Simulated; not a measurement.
# Zn2CdTe3: properties of a relaxed candidate, part 3 of 3

The task, for Zn2CdTe3: compute bands, density of states and charges, tighten the relaxation and compute its phonons.

DFT PBE, scalar-relativistic, plane waves, PAW.

## (4) Variant: n_extra_bands 32

input.yaml reads:

```yaml
crystal:
  lattice:
    - [4.4579052784, 2.89e-08, 0.0]
    - [-2.2289526642, 3.8606592043, 0.0]
    - [0.0, 0.0, 22.1122999]
  atoms:
    - { symbol: Zn, position: [0.3333333333, 0.6666666667, 0.001729] }
    - { symbol: Zn, position: [0.6666666667, 0.3333333333, 0.161749] }
    - { symbol: Zn, position: [0.6666666667, 0.3333333333, 0.501343] }
    - { symbol: Zn, position: [0.6666666667, 0.3333333333, 0.841308] }
    - { symbol: Cd, position: [0.3333333333, 0.6666666667, 0.333881] }
    - { symbol: Cd, position: [0.3333333333, 0.6666666667, 0.673512] }
    - { symbol: Te, position: [0.3333333333, 0.6666666667, 0.123122] }
    - { symbol: Te, position: [0.3333333333, 0.6666666667, 0.462864] }
    - { symbol: Te, position: [0.3333333333, 0.6666666667, 0.802478] }
    - { symbol: Te, position: [0.6666666667, 0.3333333333, 0.282786] }
    - { symbol: Te, position: [0.6666666667, 0.3333333333, 0.622452] }
    - { symbol: Te, position: [0.6666666667, 0.3333333333, 0.962775] }
basis:
  ecutwfc: 420
kpoints:
  mp_grid: { grid: [6, 6, 2] }
hamiltonian:
  xc: pbe
scf:
  occupations: { method: fixed }
  n_extra_bands: 32
output:
  forces: true
  eigenvalues: true
  stress: true
relax:
  adjacent_minimum: "off"
  f_tol: 0.001
  max_steps: 60
  cell: { stress_tol: 0.01 }
```

Launch:

```console
$ dft run input.yaml --threads 4 --pin off --max-ram 8192MiB --backend cpu --events-out ev --progress --plain --runs-dir out
```

Log (excerpt; [...] marks lines left out):

```text
Warning: RAYON_NUM_THREADS=4 ignored (pool sized by the plan → 4); use --threads N
scf.n_extra_bands = 32 over 92 filled bands (N_el = 184.0): the run solves 124 bands
[...]
Pseudopotentials: kind: paw
Pseudopotential: Zn, paw, valence charge 12, recommended cutoff 420 eV (normal), Zn.paw
Pseudopotential: Cd, paw, valence charge 20, recommended cutoff 420 eV (normal), Cd.paw
Pseudopotential: Te, paw, valence charge 16, recommended cutoff 420 eV (normal), Te.paw
[...]
    - { symbol: Te, position: [0.33333333333333326, 0.6666666666666666, 0.12315462009888042] }
    - { symbol: Te, position: [0.33333333333333326, 0.6666666666666666, 0.46286049366762977] }
    - { symbol: Te, position: [0.33333333333333326, 0.6666666666666666, 0.8024005494253148] }
    - { symbol: Te, position: [0.6666666666666666, 0.3333333333333333, 0.2828607737824835] }
    - { symbol: Te, position: [0.6666666666666666, 0.3333333333333333, 0.6224332431628741] }
    - { symbol: Te, position: [0.6666666666666666, 0.3333333333333333, 0.9626948969295701] }
```

It took 91 s on 4 threads of AMD EPYC 7R43 (Zen 3), shared host; peak memory 1.6 GiB.

```csv
run,ending,energy change,pressure (GPa),gap (eV),force (eV/Å),cycles,time
step 3,converged,0,0.0,0.71,0.00,32,70 s
variant,converged,0.0 meV/atom,0.0,0.71,0.00,31,91 s
```

The changed band count doesn't alter the result here (within 0.5 meV/atom). Cost: 31 SCF cycles against 32.

## (5) Force constants and dispersion

input.yaml reads:

```yaml
crystal:
  lattice:
    - [4.4572027171, 2.89e-08, 0.0]
    - [-2.2286013836, 3.8600507684, 0.0]
    - [0.0, 0.0, 22.1113333811]
  atoms:
    - { symbol: Zn, position: [0.3333333333, 0.6666666667, 0.0017291651] }
    - { symbol: Zn, position: [0.6666666667, 0.3333333333, 0.161815458] }
    - { symbol: Zn, position: [0.6666666667, 0.3333333333, 0.5013337715] }
    - { symbol: Zn, position: [0.6666666667, 0.3333333333, 0.841224691] }
    - { symbol: Cd, position: [0.3333333333, 0.6666666667, 0.3339703638] }
    - { symbol: Cd, position: [0.3333333333, 0.6666666667, 0.6735210005] }
    - { symbol: Te, position: [0.3333333333, 0.6666666667, 0.1231547646] }
    - { symbol: Te, position: [0.3333333333, 0.6666666667, 0.4628606852] }
    - { symbol: Te, position: [0.3333333333, 0.6666666667, 0.8024003379] }
    - { symbol: Te, position: [0.6666666667, 0.3333333333, 0.2828609497] }
    - { symbol: Te, position: [0.6666666667, 0.3333333333, 0.6224330919] }
    - { symbol: Te, position: [0.6666666667, 0.3333333333, 0.9626947208] }
basis:
  ecutwfc: 420
kpoints:
  mp_grid: { grid: [6, 6, 2] }
hamiltonian:
  xc: pbe
scf:
  occupations: { method: fixed }
output:
  eigenvalues: true
phonons:
  method: dfpt
  dielectric: true
  rigid_motions: translations
  qmesh: [2, 2, 1]
  temperatures: { t_max: 1000, t_step: 100 }
  qpath:
    path:
      - [[0.0, 0.0, 0.0], [0.5, 0.0, 0.0], [0.33333333, 0.33333333, 0.0], [0.0, 0.0, 0.0], [0.0, 0.0, 0.5], [0.5, 0.0, 0.5], [0.33333333, 0.33333333, 0.5], [0.0, 0.0, 0.5]]
      - [[0.5, 0.0, 0.5], [0.5, 0.0, 0.0]]
      - [[0.33333333, 0.33333333, 0.5], [0.33333333, 0.33333333, 0.0]]
    npoints: 8
```

Launch:

```console
$ dft run input.yaml --threads 4 --pin off --max-ram 8192MiB --backend cpu --events-out ev --progress --plain --runs-dir out
```

Log:

```text
Warning: phonons: the dynamical matrix that this run interpolates holds no multipole term above the dipole-dipole one, and a site of this crystal is no centre of inversion, so its interpolated transverse optical and acoustic branches and sound speeds can stay off near Gamma, and the density of states and the thermodynamics with them. What a run solves at a wave vector of phonons.qpoints, Gamma apart, where the deck admits one, is free of this, and under fd what a larger phonons.supercell samples
Warning: RAYON_NUM_THREADS=4 ignored (pool sized by the plan → 4); use --threads N
[... 10 set-up lines as earlier in the session ...]
Crystal: 12 atoms, lattice volume = 380.426 Å³
Basis set: ecut = 420 eV, 7495 PW (Γ), exchange–correlation on 60×60×300 points (8 copies of the dense FFT grid, shifted against one another)
Bands: 111, of which v1, the nominal top of the filled ones, is band 92 counted from 1 (91 counted from 0)
[... 1 set-up line as earlier in the session ...]
k-points: 26 of 72 (irreducible under 2 space group operations, time reversal used)
[... 10 set-up lines as earlier in the session ...]
SCF iter   1: F=—  HF=-71670.097141 eV  |F-HF|=—  |Δ(HF+E_count)|=         —  Δρ=1.21e-3  dr2=1.46e-2  ethr=1.77e-3  ⟨swp⟩=5.1  Hψ=9159  notcnv=0  defer=433
preconditioner: auto → Resta (q_TF=auto, 2.417 Å⁻¹)  ε∞=4.7  [insulator: Δε(μ)=0.704 eV  Ē_g=10.345 eV  n_scr=94 (ndim 8)  ℏωp=19.8 eV  f_vac=0.147  ε∞_Penn≈4.7]
SCF iter   2: F=—  HF=-71670.095905 eV  |F-HF|=—  |Δ(HF+E_count)|=   1.24e-3  Δρ=6.85e-4  dr2=3.79e-3  ethr=7.94e-6  ⟨swp⟩=2.2  Hψ=4810  notcnv=0  defer=442
SCF iter   3: F=—  HF=-71670.095869 eV  |F-HF|=—  |Δ(HF+E_count)|=   3.58e-5  Δρ=3.86e-4  dr2=4.41e-4  ethr=2.06e-6  ⟨swp⟩=2.0  Hψ=4010  notcnv=0  defer=442
SCF iter   4: F=—  HF=-71670.095787 eV  |F-HF|=—  |Δ(HF+E_count)|=   8.16e-5  Δρ=1.44e-4  dr2=1.20e-4  ethr=2.40e-7  ⟨swp⟩=2.0  Hψ=3625  notcnv=0  defer=425
SCF iter   5: F=—  HF=-71670.095829 eV  |F-HF|=—  |Δ(HF+E_count)|=   4.14e-5  Δρ=7.19e-5  dr2=3.30e-5  ethr=6.55e-8  ⟨swp⟩=2.0  Hψ=3514  notcnv=0  defer=344
SCF iter   6: F=—  HF=-71670.095864 eV  |F-HF|=—  |Δ(HF+E_count)|=   3.53e-5  Δρ=2.37e-5  dr2=3.52e-6  ethr=1.79e-8  ⟨swp⟩=2.0  Hψ=3960  notcnv=0  defer=335
SCF iter   7: F=—  HF=-71670.096005 eV  |F-HF|=—  |Δ(HF+E_count)|=   1.41e-4  Δρ=7.72e-6  dr2=3.34e-7  ethr=1.91e-9  ⟨swp⟩=2.0  Hψ=3958  notcnv=0  defer=330
SCF iter   8: F=—  HF=-71670.096006 eV  |F-HF|=—  |Δ(HF+E_count)|=   8.53e-7  Δρ=3.71e-6  dr2=5.61e-8  ethr=1.82e-10  ⟨swp⟩=2.0  Hψ=3960  notcnv=0  defer=330
SCF iter   9: F=—  HF=-71670.096006 eV  |F-HF|=—  |Δ(HF+E_count)|=   6.06e-8  Δρ=2.53e-6  dr2=1.78e-8  ethr=3.05e-11  ⟨swp⟩=2.0  Hψ=4028  notcnv=0  defer=330
SCF iter  10: F=—  HF=-71670.096006 eV  |F-HF|=—  |Δ(HF+E_count)|=   5.11e-9  Δρ=7.48e-7  dr2=2.84e-9  ethr=9.69e-12  ⟨swp⟩=2.0  Hψ=3573  notcnv=0  defer=330
SCF iter  11: F=—  HF=-71670.096006 eV  |F-HF|=—  |Δ(HF+E_count)|=   7.81e-9  Δρ=2.53e-7  dr2=6.28e-10  ethr=1.54e-12  ⟨swp⟩=2.0  Hψ=3956  notcnv=0  defer=330
SCF iter  12: F=-71670.096006 eV  HF=-71670.096006 eV  |F-HF|=7.28e-11  |Δ(HF+E_count)|=  8.29e-10  Δρ=1.11e-7  dr2=6.59e-11  ethr=1.00e-12  ⟨swp⟩=14.7  Hψ=21266  notcnv=0
SCF 1 converged in 12 iterations: F = -71670.096006 eV  dr2 = 6.59e-11
NSCF: frozen V_eff on 14 k-points
NSCF: frozen V_eff on 14 k-points
DFPT response loops at q = (0, 0, 0) (fractional): preconditioner auto → Resta (q_TF=auto, 2.417 Å⁻¹)  ε∞=9.2 (no band partly filled); β = 1.00, the filter's whole step (`scf.mixing.beta` (0.50) is not read by the response loops at its default; to damp them type it under 1.00, their step now; it binds the ground state too); Anderson in place of MSR1
DFPT response loops at Γ: preconditioner auto → Resta (q_TF=auto, 2.417 Å⁻¹)  ε∞=9.2 (no band partly filled); β = 1.00, the filter's whole step (`scf.mixing.beta` (0.50) is not read by the response loops at its default; to damp them type it under 1.00, their step now; it binds the ground state too); Broyden in place of MSR1
── the response to a field inside a basis, on 8×8×2 k-points: an SCF that follows is theirs, and a resumed run solves both again ──
Bands: 93, of which v1, the nominal top of the filled ones, is band 92 counted from 1 (91 counted from 0)
k-points: 36 of 128 (irreducible under 2 space group operations, time reversal used)
[... 2 set-up lines as earlier in the session ...]
Eigensolver: Dense (36 Hₖ)
SCF iter   1: F=—  HF=-71669.682012 eV  |F-HF|=—  |Δ(HF+E_count)|=         —  Δρ=4.66e-4  dr2=4.95e-4  ethr=1.00e-1
preconditioner: auto → Resta (q_TF=auto, 2.417 Å⁻¹)  ε∞=6.9  [insulator: Δε(μ)=1.254 eV  Ē_g=8.152 eV  n_scr=94 (ndim 8)  ℏωp=19.8 eV  f_vac=0.144  ε∞_Penn≈6.9]
SCF iter   2: F=—  HF=-71669.681853 eV  |F-HF|=—  |Δ(HF+E_count)|=   1.59e-4  Δρ=2.18e-4  dr2=1.63e-4  ethr=2.69e-7
SCF iter   3: F=—  HF=-71669.681852 eV  |F-HF|=—  |Δ(HF+E_count)|=   5.61e-7  Δρ=1.08e-4  dr2=4.90e-5  ethr=8.85e-8
SCF iter   4: F=—  HF=-71669.681850 eV  |F-HF|=—  |Δ(HF+E_count)|=   2.43e-6  Δρ=3.68e-5  dr2=9.86e-6  ethr=2.66e-8
SCF iter   5: F=—  HF=-71669.681853 eV  |F-HF|=—  |Δ(HF+E_count)|=   3.36e-6  Δρ=1.37e-5  dr2=1.33e-6  ethr=5.36e-9
SCF iter   6: F=—  HF=-71669.681855 eV  |F-HF|=—  |Δ(HF+E_count)|=   1.67e-6  Δρ=7.47e-6  dr2=2.32e-7  ethr=7.21e-10
SCF iter   7: F=-71669.681855 eV  HF=-71669.681855 eV  |F-HF|=1.93e-8  |Δ(HF+E_count)|=   2.24e-7  Δρ=4.54e-6  dr2=5.32e-8  ethr=1.26e-10
SCF 1 converged in 7 iterations: F = -71669.681855 eV  dr2 = 5.32e-8
DFPT response loops at Γ: preconditioner auto → Resta (q_TF=auto, 2.417 Å⁻¹)  ε∞=6.9 (no band partly filled); β = 1.00, the filter's whole step (`scf.mixing.beta` (0.50) is not read by the response loops at its default; to damp them type it under 1.00, their step now; it binds the ground state too); Broyden in place of MSR1
```

Wall time 36 min (4 threads of AMD EPYC 7R43 (Zen 3), shared host).

Time ran out before the run ended; nothing from it is used below.

## (6) Zone-centre modes

input.yaml: that of step 5 with these lines changed.

```diff
@@ -32,9 +32 @@
   rigid_motions: translations
-  qmesh: [2, 2, 1]
-  temperatures: { t_max: 1000, t_step: 100 }
-  qpath:
-    path:
-      - [[0.0, 0.0, 0.0], [0.5, 0.0, 0.0], [0.33333333, 0.33333333, 0.0], [0.0, 0.0, 0.0], [0.0, 0.0, 0.5], [0.5, 0.0, 0.5], [0.33333333, 0.33333333, 0.5], [0.0, 0.0, 0.5]]
-      - [[0.5, 0.0, 0.5], [0.5, 0.0, 0.0]]
-      - [[0.33333333, 0.33333333, 0.5], [0.33333333, 0.33333333, 0.0]]
-    npoints: 8
```

Launch:

```console
$ dft run input.yaml --threads 4 --pin off --max-ram 8192MiB --backend cpu --events-out ev --progress --plain --runs-dir out
```

Log:

```text
Warning: RAYON_NUM_THREADS=4 ignored (pool sized by the plan → 4); use --threads N
[... 10 set-up lines as earlier in the session ...]
Crystal: 12 atoms, lattice volume = 380.426 Å³
Basis set: ecut = 420 eV, 7495 PW (Γ), exchange–correlation on 60×60×300 points (8 copies of the dense FFT grid, shifted against one another)
Bands: 111, of which v1, the nominal top of the filled ones, is band 92 counted from 1 (91 counted from 0)
[... 1 set-up line as earlier in the session ...]
k-points: 26 of 72 (irreducible under 2 space group operations, time reversal used)
[... 10 set-up lines as earlier in the session ...]
SCF iter   1: F=—  HF=-71670.097141 eV  |F-HF|=—  |Δ(HF+E_count)|=         —  Δρ=1.21e-3  dr2=1.46e-2  ethr=1.77e-3  ⟨swp⟩=5.1  Hψ=9159  notcnv=0  defer=433
preconditioner: auto → Resta (q_TF=auto, 2.417 Å⁻¹)  ε∞=4.7  [insulator: Δε(μ)=0.704 eV  Ē_g=10.345 eV  n_scr=94 (ndim 8)  ℏωp=19.8 eV  f_vac=0.147  ε∞_Penn≈4.7]
SCF iter   2: F=—  HF=-71670.095905 eV  |F-HF|=—  |Δ(HF+E_count)|=   1.24e-3  Δρ=6.85e-4  dr2=3.79e-3  ethr=7.94e-6  ⟨swp⟩=2.2  Hψ=4810  notcnv=0  defer=442
SCF iter   3: F=—  HF=-71670.095869 eV  |F-HF|=—  |Δ(HF+E_count)|=   3.58e-5  Δρ=3.86e-4  dr2=4.41e-4  ethr=2.06e-6  ⟨swp⟩=2.0  Hψ=4010  notcnv=0  defer=442
SCF iter   4: F=—  HF=-71670.095787 eV  |F-HF|=—  |Δ(HF+E_count)|=   8.16e-5  Δρ=1.44e-4  dr2=1.20e-4  ethr=2.40e-7  ⟨swp⟩=2.0  Hψ=3625  notcnv=0  defer=425
SCF iter   5: F=—  HF=-71670.095829 eV  |F-HF|=—  |Δ(HF+E_count)|=   4.14e-5  Δρ=7.19e-5  dr2=3.30e-5  ethr=6.55e-8  ⟨swp⟩=2.0  Hψ=3514  notcnv=0  defer=344
SCF iter   6: F=—  HF=-71670.095864 eV  |F-HF|=—  |Δ(HF+E_count)|=   3.53e-5  Δρ=2.37e-5  dr2=3.52e-6  ethr=1.79e-8  ⟨swp⟩=2.0  Hψ=3960  notcnv=0  defer=335
SCF iter   7: F=—  HF=-71670.096005 eV  |F-HF|=—  |Δ(HF+E_count)|=   1.41e-4  Δρ=7.72e-6  dr2=3.34e-7  ethr=1.91e-9  ⟨swp⟩=2.0  Hψ=3958  notcnv=0  defer=330
SCF iter   8: F=—  HF=-71670.096006 eV  |F-HF|=—  |Δ(HF+E_count)|=   8.53e-7  Δρ=3.71e-6  dr2=5.61e-8  ethr=1.82e-10  ⟨swp⟩=2.0  Hψ=3960  notcnv=0  defer=330
SCF iter   9: F=—  HF=-71670.096006 eV  |F-HF|=—  |Δ(HF+E_count)|=   6.06e-8  Δρ=2.53e-6  dr2=1.78e-8  ethr=3.05e-11  ⟨swp⟩=2.0  Hψ=4028  notcnv=0  defer=330
SCF iter  10: F=—  HF=-71670.096006 eV  |F-HF|=—  |Δ(HF+E_count)|=   5.11e-9  Δρ=7.48e-7  dr2=2.84e-9  ethr=9.69e-12  ⟨swp⟩=2.0  Hψ=3573  notcnv=0  defer=330
SCF iter  11: F=—  HF=-71670.096006 eV  |F-HF|=—  |Δ(HF+E_count)|=   7.81e-9  Δρ=2.53e-7  dr2=6.28e-10  ethr=1.54e-12  ⟨swp⟩=2.0  Hψ=3956  notcnv=0  defer=330
SCF iter  12: F=-71670.096006 eV  HF=-71670.096006 eV  |F-HF|=7.28e-11  |Δ(HF+E_count)|=  8.29e-10  Δρ=1.11e-7  dr2=6.59e-11  ethr=1.00e-12  ⟨swp⟩=14.7  Hψ=21266  notcnv=0
SCF 1 converged in 12 iterations: F = -71670.096006 eV  dr2 = 6.59e-11
DFPT response loops at Γ: preconditioner auto → Resta (q_TF=auto, 2.417 Å⁻¹)  ε∞=9.2 (no band partly filled); β = 1.00, the filter's whole step (`scf.mixing.beta` (0.50) is not read by the response loops at its default; to damp them type it under 1.00, their step now; it binds the ground state too); Broyden in place of MSR1
```

Wall time 12 min (4 threads of AMD EPYC 7R43 (Zen 3), shared host).

It was stopped at the time limit.

## (7) What came out

This closing draws on all 3 parts.

| quantity | value |
| --- | --- |
| gap | 0.71 eV, direct on the path |

**Reading.** It has a gap of 0.71 eV, with the valence top at Γ and the conduction bottom at Γ on the path. Of the projected weight, the top eV of the valence band is Te 5p (96 %), and the lowest eV of the conduction band Zn 4s (48 %) and Te 5p (28 %). These runs have no spin-orbit coupling; with Te it would split and shift bands.
